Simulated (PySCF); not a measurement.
# C2H9BN2: spin-spin couplings at several levels of theory, part 2 of 4

PySCF 2.14.0. Atoms count from 0.

## Step 5: J couplings: PBE/pcJ-1

Job settings and geometry (Å):

```
{"job": {"kind": "j", "xc": "PBE", "basis": "pcJ-1"}, "charge": 0, "multiplicity": 1}
C     -1.369869    -1.054164     0.043768
N     -0.279832    -0.147044     0.280519
C     -0.676342     1.084592     0.903234
B      1.053385    -0.470183    -0.079734
N      2.166867     0.370644     0.135047
H     -1.000735    -1.968220    -0.439330
H     -2.141899    -0.607171    -0.612546
H     -1.875673    -1.344361     0.985309
H     -1.402125     1.643837     0.281567
H     -1.157823     0.911874     1.885035
H      0.185482     1.744192     1.072499
H      1.249811    -1.544473    -0.607473
H      3.091259     0.089408    -0.153812
H      2.137218     1.286823     0.559323
```

With the program's defaults for keys left out, this is: PBE/pcJ-1 indirect spin-spin coupling, non-relativistic, gas phase.

The program printed:

```text
coarse grid: 10968 points
cycle   1  E = -215.6438943270  dE =  2.382e-01  |g| = 6.137e-01  |ddm| = 2.755e+00
cycle   2  E = -215.5038385209  dE =  1.401e-01  |g| = 9.858e-01  |ddm| = 1.451e+00
cycle   3  E = -215.7368576886  dE = -2.330e-01  |g| = 1.130e-01  |ddm| = 9.562e-01
cycle   4  E = -215.7392131384  dE = -2.355e-03  |g| = 5.100e-02  |ddm| = 1.043e-01
cycle   5  E = -215.7397742730  dE = -5.611e-04  |g| = 8.514e-03  |ddm| = 3.463e-02
cycle   6  E = -215.7397857876  dE = -1.151e-05  |g| = 4.269e-03  |ddm| = 7.433e-03
cycle   7  E = -215.7397896122  dE = -3.825e-06  |g| = 1.016e-03  |ddm| = 3.633e-03
final grid: 103960 points
cycle   8  E = -215.7729422687  dE = -9.249e-05  |g| = 1.557e-02  |ddm| = 2.786e-02
cycle   9  E = -215.7728288067  dE =  1.135e-04  |g| = 2.711e-02  |ddm| = 3.288e-02
cycle  10  E = -215.7729985148  dE = -1.697e-04  |g| = 3.026e-03  |ddm| = 2.135e-02
cycle  11  E = -215.7730002882  dE = -1.773e-06  |g| = 9.242e-04  |ddm| = 2.289e-03
cycle  12  E = -215.7730004071  dE = -1.189e-07  |g| = 4.664e-04  |ddm| = 7.923e-04
cycle  13  E = -215.7730004571  dE = -5.005e-08  |g| = 6.315e-05  |ddm| = 3.474e-04
cycle  14  E = -215.7730004579  dE = -7.661e-10  |g| = 2.167e-05  |ddm| = 5.621e-05
converged SCF energy = -215.7730004579

Indirect spin-spin couplings (Hz)
  i      j    bonds     total        FC       PSO       DSO        SD
  0 C    1 N    1     -9.811    -9.469     0.322    -0.091    -0.573
  0 C    2 C    2      2.275     2.550    -0.240    -0.034         -
  0 C    3 B    2      6.885     7.042    -0.096    -0.052    -0.009
  0 C    4 N    3     -1.717    -1.721    -0.015     0.032    -0.013
  0 C    5 H    1    128.705   127.416     0.577     0.712         -
  0 C    6 H    1    125.514   124.096     0.700     0.719         -
  0 C    7 H    1    125.694   124.277     0.699     0.718         -
  0 C    8 H    3      1.799     1.835     0.030    -0.065         -
  0 C    9 H    3      1.880     1.915     0.025    -0.060         -
  0 C   10 H    3     10.784    10.839     0.500    -0.555         -
  0 C   11 H    3      6.705     6.758    -0.081     0.028         -
  0 C   12 H    4      0.299     0.320     0.345    -0.366         -
  1 N    2 C    1     -7.947    -7.694     0.400    -0.093    -0.560
  1 N    3 B    1    -32.761   -34.849     2.509    -0.131    -0.290
  1 N    4 N    2      0.462     0.485    -0.264     0.000     0.241
  1 N    5 H    2     -0.608    -0.490    -0.158     0.051    -0.010
  1 N    6 H    2      0.303     0.469    -0.231     0.065    -0.002
  1 N    7 H    2      0.303     0.468    -0.230     0.065    -0.001
  1 N    8 H    2      0.388     0.577    -0.247     0.062    -0.004
  1 N    9 H    2      0.398     0.589    -0.248     0.063    -0.005
  1 N   10 H    2     -1.083    -0.913    -0.206     0.047    -0.012
  1 N   11 H    2     -5.034    -5.418     0.344     0.012     0.028
  1 N   12 H    3     -4.121    -4.262    -0.070     0.205     0.006
  1 N   13 H    3     -1.309    -1.498     0.127     0.015     0.046
  2 C    3 B    2      2.365     2.473    -0.012    -0.067    -0.029
  2 C    4 N    3     -1.545    -1.636     0.072     0.000     0.018
  2 C    5 H    3     11.358    11.424     0.498    -0.564         -
  2 C    6 H    3      1.980     2.020     0.018    -0.057         -
  2 C    7 H    3      1.874     1.915     0.022    -0.063         -
  2 C    8 H    1    127.093   125.670     0.687     0.736         -
  2 C    9 H    1    127.093   125.670     0.687     0.736         -
  2 C   10 H    1    123.472   121.946     0.754     0.772         -
  2 C   11 H    3      4.261     4.314     0.386    -0.438         -
  2 C   12 H    4      0.439     0.476     0.392    -0.430         -
  3 B    4 N    1    -31.416   -33.453     2.318    -0.092    -0.189
  3 B    5 H    3      4.766     4.968    -0.369     0.192    -0.025
  3 B    6 H    3      2.460     2.553     0.394    -0.470    -0.018
  3 B    7 H    3      2.355     2.449     0.388    -0.464    -0.018
  3 B    8 H    3      1.938     1.999     0.440    -0.495    -0.007
  3 B    9 H    3      1.988     2.049     0.446    -0.500    -0.007
  3 B   10 H    3      2.615     2.889    -0.286     0.050    -0.038
  3 B   11 H    1    131.824   131.459    -1.042     1.105     0.302
  3 B   12 H    2      3.433     4.415    -0.086    -0.814    -0.081
  3 B   13 H    2      0.112     1.082     0.052    -0.890    -0.132
  4 N    5 H    4     -0.337    -0.372    -0.054     0.088     0.001
  4 N    6 H    4     -0.393    -0.421    -0.096     0.118     0.005
  4 N    7 H    4     -0.334    -0.361    -0.095     0.117     0.005
  4 N   10 H    4     -0.627    -0.634     0.070    -0.119     0.056
  4 N   11 H    2     -7.245    -7.573     0.237     0.078     0.013
  4 N   12 H    1    -82.078   -78.534    -2.891    -0.233    -0.420
  4 N   13 H    1    -77.131   -73.420    -3.014    -0.259    -0.439
  5 H    6 H    2    -12.312   -12.340     2.425    -2.398         -
  5 H    7 H    2    -12.297   -12.325     2.425    -2.398         -
  5 H    8 H    4     -0.247    -0.124     1.631    -1.754         -
  5 H    9 H    4     -0.237    -0.115     1.643    -1.765         -
  5 H   10 H    4      2.855     2.935     1.914    -1.994         -
  5 H   11 H    4     -0.326    -0.431    -1.703     1.808         -
  5 H   13 H    5     -0.159    -0.033     1.234    -1.359         -
  6 H    7 H    2     -9.501    -9.581     2.351    -2.271         -
  6 H    9 H    4      0.655     0.769     0.624    -0.739         -
  6 H   10 H    4     -0.263    -0.148     1.606    -1.721         -
  6 H   11 H    4     -0.502    -0.392     0.924    -1.033         -
  6 H   13 H    5     -0.254    -0.152     1.010    -1.112         -
  7 H    8 H    4      0.633     0.749     0.671    -0.787         -
  7 H   10 H    4     -0.272    -0.156     1.596    -1.712         -
  7 H   11 H    4     -0.538    -0.429     0.916    -1.025         -
  7 H   12 H    5     -0.176    -0.073     1.220    -1.322         -
  7 H   13 H    5     -0.260    -0.157     1.004    -1.106         -
  8 H    9 H    2    -10.507   -10.590     2.327    -2.245         -
  8 H   10 H    2    -12.426   -12.491     2.276    -2.211         -
  8 H   11 H    4     -0.768    -0.673     1.390    -1.485         -
  8 H   12 H    5     -0.297    -0.177     1.473    -1.593         -
  8 H   13 H    5     -0.206    -0.147     0.364    -0.422         -
  9 H   10 H    2    -12.404   -12.469     2.280    -2.215         -
  9 H   11 H    4     -0.726    -0.631     1.400    -1.495         -
  9 H   12 H    5     -0.279    -0.159     1.485    -1.604         -
  9 H   13 H    5     -0.197    -0.139     0.369    -0.427         -
 11 H   12 H    3      4.457     4.738     0.131    -0.413         -
 11 H   13 H    3     12.688    12.938     2.792    -3.042         -
 12 H   13 H    2     -0.718    -1.634     6.354    -5.437         -
```

Run time: 38 s. Hardware: 1 thread of Arm Neoverse N1, shared host; peak memory 0.73 GiB.

This run: J(B3,H11) 131.8 Hz, J(C0,H5) 126.3 Hz, J(N4,H12) -79.6 Hz (means over like pairs).

## Step 6: Spin-spin couplings: KT2/pcJ-1

Settings changed since step 5:

```diff
@@ -1,2 +1,2 @@
-{"job": {"kind": "j", "xc": "PBE", "basis": "pcJ-1"}, "charge": 0, "multiplicity": 1}
+{"job": {"kind": "j", "xc": "KT2", "basis": "pcJ-1"}, "charge": 0, "multiplicity": 1}
 C     -1.369869    -1.054164     0.043768
```

Method: KT2/pcJ-1 indirect spin-spin coupling, non-relativistic, gas phase.

The program printed:

```text
coarse grid: 10968 points
cycle   1  E = -219.6768426107  dE =  2.512e-01  |g| = 5.880e-01  |ddm| = 2.739e+00
cycle   2  E = -219.5623202076  dE =  1.145e-01  |g| = 9.137e-01  |ddm| = 1.337e+00
cycle   3  E = -219.7617654762  dE = -1.994e-01  |g| = 9.956e-02  |ddm| = 8.731e-01
cycle   4  E = -219.7638872371  dE = -2.122e-03  |g| = 3.110e-02  |ddm| = 8.704e-02
cycle   5  E = -219.7640925250  dE = -2.053e-04  |g| = 8.106e-03  |ddm| = 2.512e-02
cycle   6  E = -219.7640997836  dE = -7.259e-06  |g| = 5.576e-03  |ddm| = 8.737e-03
cycle   7  E = -219.7641068893  dE = -7.106e-06  |g| = 6.467e-04  |ddm| = 4.563e-03
final grid: 103960 points
cycle   8  E = -219.7421645816  dE = -4.336e-04  |g| = 1.628e-02  |ddm| = 3.192e-02
cycle   9  E = -219.7421095103  dE =  5.507e-05  |g| = 2.026e-02  |ddm| = 2.560e-02
cycle  10  E = -219.7422033358  dE = -9.383e-05  |g| = 4.474e-03  |ddm| = 1.936e-02
cycle  11  E = -219.7422069145  dE = -3.579e-06  |g| = 2.073e-03  |ddm| = 3.989e-03
cycle  12  E = -219.7422078013  dE = -8.868e-07  |g| = 4.618e-04  |ddm| = 1.390e-03
cycle  13  E = -219.7422078475  dE = -4.617e-08  |g| = 1.123e-04  |ddm| = 4.031e-04
cycle  14  E = -219.7422078505  dE = -2.952e-09  |g| = 2.998e-05  |ddm| = 1.003e-04
cycle  15  E = -219.7422078507  dE = -2.182e-10  |g| = 7.525e-06  |ddm| = 3.139e-05
converged SCF energy = -219.7422078507

Indirect spin-spin couplings (Hz)
  i      j    bonds     total        FC       PSO       DSO        SD
  0 C    1 N    1     -6.089    -5.726     0.298    -0.091    -0.569
  0 C    2 C    2      1.649     1.909    -0.226    -0.034         -
  0 C    3 B    2      6.575     6.726    -0.089    -0.052    -0.010
  0 C    4 N    3     -1.638    -1.640    -0.015     0.032    -0.016
  0 C    5 H    1    135.557   134.340     0.519     0.698         -
  0 C    6 H    1    132.405   131.075     0.627     0.704         -
  0 C    7 H    1    132.613   131.283     0.626     0.703         -
  0 C    8 H    3      1.704     1.738     0.032    -0.066         -
  0 C    9 H    3      1.791     1.825     0.028    -0.061         -
  0 C   10 H    3     12.366    12.422     0.500    -0.556         -
  0 C   11 H    3      7.037     7.086    -0.076     0.027         -
  0 C   12 H    4      0.280     0.301     0.345    -0.366         -
  1 N    2 C    1     -4.260    -3.966     0.359    -0.093    -0.560
  1 N    3 B    1    -27.078   -28.963     2.304    -0.131    -0.288
  1 N    4 N    2      0.078     0.058    -0.263     0.000     0.283
  1 N    5 H    2     -0.402    -0.287    -0.157     0.052    -0.010
  1 N    6 H    2      0.759     0.911    -0.221     0.066     0.003
  1 N    7 H    2      0.756     0.906    -0.220     0.066     0.004
  1 N    8 H    2      0.854     1.030    -0.239     0.063     0.000
  1 N    9 H    2      0.871     1.049    -0.240     0.064    -0.001
  1 N   10 H    2     -0.973    -0.808    -0.205     0.048    -0.008
  1 N   11 H    2     -6.368    -6.741     0.328     0.012     0.033
  1 N   12 H    3     -4.740    -4.898    -0.068     0.205     0.020
  1 N   13 H    3     -1.218    -1.417     0.125     0.015     0.058
  2 C    3 B    2      1.944     2.044    -0.008    -0.066    -0.026
  2 C    4 N    3     -1.254    -1.335     0.065     0.000     0.017
  2 C    5 H    3     13.077    13.143     0.499    -0.565         -
  2 C    6 H    3      1.918     1.956     0.021    -0.058         -
  2 C    7 H    3      1.800     1.839     0.025    -0.064         -
  2 C    8 H    1    134.244   132.908     0.615     0.721         -
  2 C    9 H    1    134.239   132.902     0.615     0.721         -
  2 C   10 H    1    129.321   127.873     0.689     0.759         -
  2 C   11 H    3      4.747     4.798     0.388    -0.439         -
  2 C   12 H    4      0.329     0.366     0.393    -0.431         -
  3 B    4 N    1    -25.932   -27.782     2.139    -0.092    -0.197
  3 B    5 H    3      4.886     5.070    -0.351     0.190    -0.024
  3 B    6 H    3      2.300     2.392     0.398    -0.471    -0.019
  3 B    7 H    3      2.167     2.260     0.392    -0.466    -0.019
  3 B    8 H    3      1.479     1.540     0.443    -0.496    -0.008
  3 B    9 H    3      1.543     1.603     0.448    -0.501    -0.008
  3 B   10 H    3      2.426     2.683    -0.274     0.049    -0.033
  3 B   11 H    1    139.478   139.161    -1.021     1.089     0.249
  3 B   12 H    2      4.325     5.269    -0.031    -0.819    -0.094
  3 B   13 H    2     -0.262     0.681     0.096    -0.894    -0.145
  4 N    5 H    4     -0.345    -0.381    -0.054     0.088     0.002
  4 N    6 H    4     -0.423    -0.451    -0.096     0.118     0.006
  4 N    7 H    4     -0.343    -0.372    -0.095     0.117     0.006
  4 N   10 H    4     -0.658    -0.665     0.070    -0.119     0.057
  4 N   11 H    2     -8.983    -9.301     0.224     0.078     0.016
  4 N   12 H    1    -89.519   -85.998    -2.797    -0.226    -0.498
  4 N   13 H    1    -83.436   -79.723    -2.939    -0.253    -0.522
  5 H    6 H    2    -17.024   -17.042     2.443    -2.425         -
  5 H    7 H    2    -17.001   -17.019     2.444    -2.425         -
  5 H    8 H    4     -0.606    -0.480     1.634    -1.760         -
  5 H    9 H    4     -0.597    -0.471     1.646    -1.771         -
  5 H   10 H    4      3.827     3.910     1.917    -2.000         -
  5 H   11 H    4     -0.936    -1.042    -1.701     1.807         -
  5 H   13 H    5     -0.192    -0.065     1.237    -1.363         -
  6 H    7 H    2    -13.018   -13.089     2.370    -2.300         -
  6 H    8 H    4     -0.157    -0.156    -1.139     1.138         -
  6 H    9 H    4      0.696     0.811     0.631    -0.746         -
  6 H   10 H    4     -0.642    -0.524     1.609    -1.727         -
  6 H   11 H    4     -0.758    -0.647     0.928    -1.039         -
  6 H   12 H    5     -0.185    -0.082     1.223    -1.326         -
  6 H   13 H    5     -0.368    -0.265     1.011    -1.115         -
  7 H    8 H    4      0.673     0.789     0.678    -0.794         -
  7 H    9 H    4     -0.160    -0.159    -1.139     1.138         -
  7 H   10 H    4     -0.648    -0.529     1.598    -1.717         -
  7 H   11 H    4     -0.803    -0.692     0.919    -1.030         -
  7 H   12 H    5     -0.251    -0.147     1.223    -1.326         -
  7 H   13 H    5     -0.378    -0.274     1.006    -1.109         -
  8 H    9 H    2    -14.307   -14.381     2.347    -2.274         -
  8 H   10 H    2    -17.127   -17.184     2.294    -2.237         -
  8 H   11 H    4     -1.036    -0.939     1.394    -1.490         -
  8 H   12 H    5     -0.414    -0.292     1.477    -1.598         -
  8 H   13 H    5     -0.304    -0.244     0.365    -0.425         -
  9 H   10 H    2    -17.103   -17.159     2.298    -2.242         -
  9 H   11 H    4     -0.979    -0.883     1.404    -1.500         -
  9 H   12 H    5     -0.385    -0.264     1.488    -1.610         -
  9 H   13 H    5     -0.291    -0.232     0.370    -0.430         -
 10 H   11 H    4     -0.313    -0.166     1.305    -1.451         -
 10 H   12 H    5     -0.164    -0.133     1.456    -1.486         -
 10 H   13 H    5     -0.352    -0.666    -3.271     3.585         -
 11 H   12 H    3      4.783     5.068     0.136    -0.422         -
 11 H   13 H    3     16.618    16.865     2.807    -3.053         -
 12 H   13 H    2     -3.169    -4.086     6.395    -5.478         -
```

Wall time 42 s (1 thread of Arm Neoverse N1, shared host); peak memory 0.73 GiB.

Key values: J(B3,H11) 139.5 Hz, J(C0,H5) 133.1 Hz, J(N4,H12) -86.5 Hz (means over like pairs).

## Step 7: J couplings: PBE0/pcJ-1

Settings changed since step 6:

```diff
@@ -1,2 +1,2 @@
-{"job": {"kind": "j", "xc": "KT2", "basis": "pcJ-1"}, "charge": 0, "multiplicity": 1}
+{"job": {"kind": "j", "xc": "PBE0", "basis": "pcJ-1"}, "charge": 0, "multiplicity": 1}
 C     -1.369869    -1.054164     0.043768
```

Method: PBE0/pcJ-1 indirect spin-spin coupling, non-relativistic, gas phase.

The program printed:

```text
coarse grid: 10968 points
cycle   1  E = -215.7285623642  dE =  3.385e-01  |g| = 4.406e-01  |ddm| = 2.714e+00
cycle   2  E = -215.7182192233  dE =  1.034e-02  |g| = 5.091e-01  |ddm| = 7.535e-01
cycle   3  E = -215.7754897193  dE = -5.727e-02  |g| = 5.562e-02  |ddm| = 3.976e-01
cycle   4  E = -215.7760119863  dE = -5.223e-04  |g| = 2.443e-02  |ddm| = 4.817e-02
cycle   5  E = -215.7761463388  dE = -1.344e-04  |g| = 2.589e-03  |ddm| = 1.696e-02
cycle   6  E = -215.7761474865  dE = -1.148e-06  |g| = 1.080e-03  |ddm| = 2.056e-03
final grid: 103960 points
cycle   7  E = -215.8000326272  dE = -6.912e-05  |g| = 9.097e-03  |ddm| = 1.882e-02
cycle   8  E = -215.8000235153  dE =  9.112e-06  |g| = 1.140e-02  |ddm| = 1.368e-02
cycle   9  E = -215.8000518894  dE = -2.837e-05  |g| = 7.782e-04  |ddm| = 7.306e-03
cycle  10  E = -215.8000520040  dE = -1.146e-07  |g| = 3.100e-04  |ddm| = 6.018e-04
cycle  11  E = -215.8000520217  dE = -1.771e-08  |g| = 6.124e-05  |ddm| = 1.725e-04
cycle  12  E = -215.8000520224  dE = -7.409e-10  |g| = 2.010e-05  |ddm| = 5.938e-05
converged SCF energy = -215.8000520224

Indirect spin-spin couplings (Hz)
  i      j    bonds     total        FC       PSO       DSO        SD
  0 C    1 N    1    -12.652   -12.255     0.273    -0.091    -0.580
  0 C    2 C    2      1.644     1.902    -0.223    -0.034         -
  0 C    3 B    2      6.009     6.162    -0.093    -0.052    -0.008
  0 C    4 N    3     -1.663    -1.670    -0.012     0.032    -0.013
  0 C    5 H    1    132.996   131.728     0.563     0.705         -
  0 C    6 H    1    130.130   128.739     0.679     0.711         -
  0 C    7 H    1    130.296   128.906     0.678     0.711         -
  0 C    8 H    3      1.723     1.754     0.035    -0.066         -
  0 C    9 H    3      1.803     1.833     0.031    -0.061         -
  0 C   10 H    3     10.601    10.651     0.507    -0.556         -
  0 C   11 H    3      6.254     6.301    -0.075     0.027         -
  0 C   12 H    4      0.330     0.353     0.343    -0.366         -
  1 N    2 C    1    -11.025   -10.710     0.346    -0.093    -0.568
  1 N    3 B    1    -34.643   -36.760     2.510    -0.131    -0.262
  1 N    4 N    2      0.520     0.554    -0.266     0.000     0.231
  1 N    5 H    2     -0.012     0.112    -0.166     0.051    -0.009
  1 N    6 H    2      0.605     0.762    -0.226     0.066     0.004
  1 N    7 H    2      0.606     0.760    -0.225     0.066     0.005
  1 N    8 H    2      0.749     0.927    -0.242     0.063     0.001
  1 N    9 H    2      0.759     0.939    -0.243     0.063     0.000
  1 N   10 H    2     -0.475    -0.300    -0.213     0.047    -0.010
  1 N   11 H    2     -4.669    -5.051     0.341     0.012     0.029
  1 N   12 H    3     -3.974    -4.110    -0.078     0.205     0.008
  1 N   13 H    3     -1.129    -1.323     0.128     0.016     0.050
  2 C    3 B    2      1.769     1.879    -0.016    -0.067    -0.028
  2 C    4 N    3     -1.460    -1.548     0.068     0.000     0.019
  2 C    5 H    3     10.980    11.041     0.504    -0.565         -
  2 C    6 H    3      1.858     1.892     0.023    -0.058         -
  2 C    7 H    3      1.758     1.794     0.027    -0.063         -
  2 C    8 H    1    131.584   130.187     0.668     0.728         -
  2 C    9 H    1    131.583   130.187     0.668     0.729         -
  2 C   10 H    1    127.939   126.455     0.719     0.765         -
  2 C   11 H    3      4.468     4.518     0.388    -0.439         -
  2 C   12 H    4      0.451     0.487     0.394    -0.430         -
  3 B    4 N    1    -33.156   -35.198     2.302    -0.092    -0.168
  3 B    5 H    3      4.680     4.883    -0.369     0.190    -0.025
  3 B    6 H    3      2.417     2.512     0.395    -0.471    -0.018
  3 B    7 H    3      2.314     2.408     0.389    -0.466    -0.018
  3 B    8 H    3      1.953     2.016     0.441    -0.496    -0.007
  3 B    9 H    3      2.004     2.066     0.446    -0.501    -0.007
  3 B   10 H    3      2.709     2.978    -0.283     0.049    -0.035
  3 B   11 H    1    133.021   132.762    -1.078     1.091     0.246
  3 B   12 H    2      2.558     3.530    -0.064    -0.819    -0.089
  3 B   13 H    2     -0.547     0.411     0.073    -0.894    -0.138
  4 N    5 H    4     -0.259    -0.293    -0.054     0.088     0.000
  4 N    6 H    4     -0.393    -0.419    -0.097     0.118     0.005
  4 N    7 H    4     -0.342    -0.368    -0.096     0.117     0.005
  4 N   10 H    4     -0.451    -0.459     0.071    -0.119     0.056
  4 N   11 H    2     -6.606    -6.929     0.231     0.078     0.014
  4 N   12 H    1    -84.819   -81.355    -2.853    -0.232    -0.380
  4 N   13 H    1    -80.532   -76.919    -2.962    -0.257    -0.394
  5 H    6 H    2    -14.394   -14.404     2.425    -2.415         -
  5 H    7 H    2    -14.376   -14.386     2.426    -2.415         -
  5 H    8 H    4     -0.276    -0.153     1.634    -1.758         -
  5 H    9 H    4     -0.267    -0.144     1.646    -1.769         -
  5 H   10 H    4      2.819     2.899     1.917    -1.998         -
  5 H   11 H    4     -0.377    -0.486    -1.699     1.808         -
  5 H   13 H    5     -0.174    -0.046     1.234    -1.362         -
  6 H    7 H    2    -11.406   -11.470     2.353    -2.289         -
  6 H    9 H    4      0.628     0.748     0.623    -0.743         -
  6 H   10 H    4     -0.295    -0.179     1.609    -1.725         -
  6 H   11 H    4     -0.473    -0.361     0.925    -1.037         -
  6 H   12 H    5     -0.160    -0.055     1.220    -1.325         -
  6 H   13 H    5     -0.267    -0.163     1.010    -1.115         -
  7 H    8 H    4      0.606     0.729     0.669    -0.791         -
  7 H   10 H    4     -0.304    -0.187     1.599    -1.715         -
  7 H   11 H    4     -0.509    -0.397     0.916    -1.028         -
  7 H   12 H    5     -0.203    -0.098     1.220    -1.325         -
  7 H   13 H    5     -0.273    -0.168     1.004    -1.109         -
  8 H    9 H    2    -12.410   -12.477     2.330    -2.263         -
  8 H   10 H    2    -14.525   -14.571     2.275    -2.229         -
  8 H   11 H    4     -0.761    -0.663     1.391    -1.488         -
  8 H   12 H    5     -0.299    -0.178     1.475    -1.596         -
  8 H   13 H    5     -0.221    -0.158     0.362    -0.424         -
  9 H   10 H    2    -14.505   -14.551     2.279    -2.233         -
  9 H   11 H    4     -0.718    -0.621     1.400    -1.498         -
  9 H   12 H    5     -0.282    -0.161     1.487    -1.608         -
  9 H   13 H    5     -0.213    -0.151     0.367    -0.429         -
 10 H   11 H    4     -0.215    -0.069     1.302    -1.448         -
 10 H   12 H    5     -0.154    -0.125     1.454    -1.483         -
 11 H   12 H    3      4.535     4.818     0.137    -0.420         -
 11 H   13 H    3     12.642    12.889     2.801    -3.048         -
 12 H   13 H    2     -2.708    -3.566     6.319    -5.461         -
```

Run time: 57 s. Hardware: 1 thread of Arm Neoverse N1, shared host; peak memory 0.9 GiB.

In short: J(B3,H11) 133.0 Hz, J(C0,H5) 130.8 Hz, J(N4,H12) -82.7 Hz (means over like pairs).

[end of part 2 of 4]
